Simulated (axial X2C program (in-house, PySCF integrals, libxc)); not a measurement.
# A two-component session on RgH⁺: properties at the nuclei

Aim: properties at the nuclei of RgH⁺, with spin–orbit coupling in the Hamiltonian from the start.

Computed with an in-house X2C program for linear molecules on PySCF integrals. Level: two-component X2C with atomic mean-field terms, Rg dyall-cv3z, H dyall-v3z.

All values are calculated.

**1. Set-up**

Input file task.json:

```json
{
 "zs": [
  111,
  1
 ],
 "q": 1,
 "bas": [
  "dyall-cv3z",
  "dyall-v3z"
 ],
 "r0": 1.53,
 "levels": [
  "PBE0",
  "HF",
  "BHandHLYP",
  "PBE",
  "PBE50"
 ],
 "nst": 3
}
```

Keys: zs atomic numbers; q charge; bas basis sets; r0 starting distance in Å; levels methods (HF also brings MP2); nst determinants followed.

On the command line:

```bash
$ python soeom_b.py task.json out
```

Nuclei are Gaussian, cores are contracted, and the Gaunt term is on.

**2. Expectation values, lowest determinant**

R = 1.551 Å. State: Ω = 5/2 (excess of +ω over −ω: ω = 5/2).

Output of the PBE0 run:

```text
two-component X2C + atomic mean field  PBE0
basis functions 231  fitting functions 1036  grid points 5062
iter        total energy     max residual
   1     -46101.557422809     1.00e+01
   2     -46102.595974417     1.80e-02
   3     -46102.593107448     2.36e-02
   4     -46102.600468527     3.41e-03
   5     -46102.600564413     6.83e-04
   6     -46102.600567628     4.07e-04
   7     -46102.600570372     1.85e-05
   8     -46102.600570385     8.46e-06
   9     -46102.600570387     2.60e-06
converged
one-electron -61939.77480712  Coulomb 16567.92960360  exact exchange -173.25656364  xc functional -535.01581429  nuclear repulsion 37.87148318  atomic mean-field constant -60.35447212
```

The highest occupied spinor is 96% Rg d, 3% H p.

| level | Eeff magnitude (GV/cm) | Ws magnitude Rg (kHz) | A∥/gI Rg (MHz) | qzz Rg (a.u.) | A∥/gI H (MHz) | qzz H (a.u.) |
| --- | --- | --- | --- | --- | --- | --- |
| PBE0 | 4.56 | 4.04 | 1340 | -3.68 | 2.59 | 0.19 |
| HF | 95.7 | 93.5 | 1470 | -12.85 | 1.65 | 0.18 |
| BHandHLYP | 15.7 | 14.9 | 1370 | -6.36 | 2.41 | 0.18 |
| PBE | 2.67 | 2.22 | 1300 | -1.13 | 2.69 | 0.19 |
| PBE50 | 8.65 | 8.05 | 1390 | -6.50 | 2.47 | 0.18 |

Eeff is the effective electric field on the electron dipole moment in this Ω state and Ws the scalar–pseudoscalar constant (defined with the proton number Z and per Ω); A∥ is the parallel hyperfine constant, which follows by multiplying with the nuclear g factor gI = μI/(I μN); qzz is the electric field gradient, eQq0 = 234.96 MHz × Q/barn × qzz. The operators were transformed with the bare-nucleus X2C matrices.

**3. Expectation values, a higher determinant**

R = 1.551 Å. State: Ω = 3/2 (excess of +ω over −ω: ω = 3/2), 0.59 eV above the lowest in the PBE0 search for states (made at or near this distance, with looser thresholds).

Output of the PBE0 run:

```text
two-component X2C + atomic mean field  PBE0
basis functions 231  fitting functions 1036  grid points 5062
iter        total energy     max residual
   1     -46101.538578591     1.01e+01
   2     -46102.574547810     1.82e-02
   3     -46102.571738535     2.35e-02
   4     -46102.579015503     3.17e-03
   5     -46102.579110164     5.81e-04
   6     -46102.579111635     4.06e-04
   7     -46102.579114147     2.01e-05
   8     -46102.579114164     1.03e-05
   9     -46102.579114168     4.88e-06
  10     -46102.579114169     2.27e-06
converged
one-electron -61939.84982704  Coulomb 16568.02365654  exact exchange -173.25590490  xc functional -535.01404983  nuclear repulsion 37.87148318  atomic mean-field constant -60.35447212
```

The highest occupied spinor is 100% Rg d.

```csv
level,Eeff magnitude (GV/cm),Ws magnitude Rg (kHz),A∥/gI Rg (MHz),qzz Rg (a.u.),A∥/gI H (MHz),qzz H (a.u.)
PBE0,45.4,74.4,1590,9.72,3.22,0.19
HF,162,263,3270,-1.34,-1.14,0.19
BHandHLYP,60.9,98.7,1880,6.45,2.4,0.18
PBE,28.7,47.8,1340,12.85,3.95,0.19
PBE50,66,107,1930,6.31,2.38,0.18
```

**4. Expectation values, a higher determinant**

R = 1.551 Å. State: Ω = 1/2 (excess of +ω over −ω: ω = 1/2), 1.06 eV above the lowest in the PBE0 search for states (made at or near this distance, with looser thresholds).

Output of the PBE0 run:

```text
two-component X2C + atomic mean field  PBE0
basis functions 231  fitting functions 1036  grid points 5062
iter        total energy     max residual
   1     -46101.553144722     1.00e+01
   2     -46102.557578662     1.77e-02
   3     -46102.554788009     2.34e-02
   4     -46102.561835482     3.27e-03
   5     -46102.561923174     6.18e-04
   6     -46102.561925655     3.86e-04
   7     -46102.561928120     3.44e-05
   8     -46102.561928184     1.87e-05
   9     -46102.561928224     9.11e-06
  10     -46102.561928232     3.28e-06
  11     -46102.561928233     8.59e-07
converged
one-electron -61942.47062257  Coulomb 16570.70138896  exact exchange -173.26578857  xc functional -535.04391712  nuclear repulsion 37.87148318  atomic mean-field constant -60.35447212
```

The highest occupied spinor is 100% Rg d.

```
    level  Eeff magnitude (GV/cm)  Ws magnitude Rg (kHz)  A∥/gI Rg (MHz)  qzz Rg (a.u.)  A∥/gI H (MHz)  qzz H (a.u.)
     PBE0                     211                   1030           56100          15.33           17.3          0.20
       HF                     370                   1810           59000          10.52           16.9          0.20
BHandHLYP                     251                   1230           55200          14.48           18.6          0.20
      PBE                     184                    898           54100          16.37           18.8          0.20
    PBE50                     239                   1170           58100          14.03           15.7          0.20
```

**5. Outcome**

| quantity | value |
| --- | --- |
| lowest determinant | Ω = 5/2 (excess of +ω over −ω: ω = 5/2) |
| Eeff magnitude (GV/cm), PBE0 | 4.56 |
| Ws magnitude Rg (kHz), PBE0 | 4.04 |
| A∥/gI Rg (MHz), PBE0 | 1340 |
| qzz Rg (a.u.), PBE0 | -3.68 |
| higher determinant | Ω = 3/2 (excess of +ω over −ω: ω = 3/2) |
| Eeff magnitude (GV/cm), PBE0, higher determinant | 45.4 |
| Ws magnitude Rg (kHz), PBE0, higher determinant | 74.4 |
| A∥/gI Rg (MHz), PBE0, higher determinant | 1590 |
| qzz Rg (a.u.), PBE0, higher determinant | 9.72 |
| higher determinant | Ω = 1/2 (excess of +ω over −ω: ω = 1/2) |
| Eeff magnitude (GV/cm), PBE0, higher determinant | 211 |
| Ws magnitude Rg (kHz), PBE0, higher determinant | 1030 |
| A∥/gI Rg (MHz), PBE0, higher determinant | 56100 |
| qzz Rg (a.u.), PBE0, higher determinant | 15.33 |

In the first state, the effective field runs from 2.67 to 95.7 GV/cm over the mean-field levels, so the levels don't agree on it. The expectation values come from single determinants, which for open shells can mix terms of unlike spin or miss the lowest Ω, so a determinant need not be a state. Eeff is the effective electric field on the electron dipole moment in this Ω state and Ws the scalar–pseudoscalar constant (defined with the proton number Z and per Ω); A∥ is the parallel hyperfine constant, which follows by multiplying with the nuclear g factor gI = μI/(I μN); qzz is the electric field gradient, eQq0 = 234.96 MHz × Q/barn × qzz. The operators were transformed with the bare-nucleus X2C matrices.

Timing: 3 timed runs behind this (inputs of 2 atoms) took 6 to 6.5 s of wall time each, on one thread of Arm Neoverse V1. The hosts were shared with other jobs, which can slow a run.
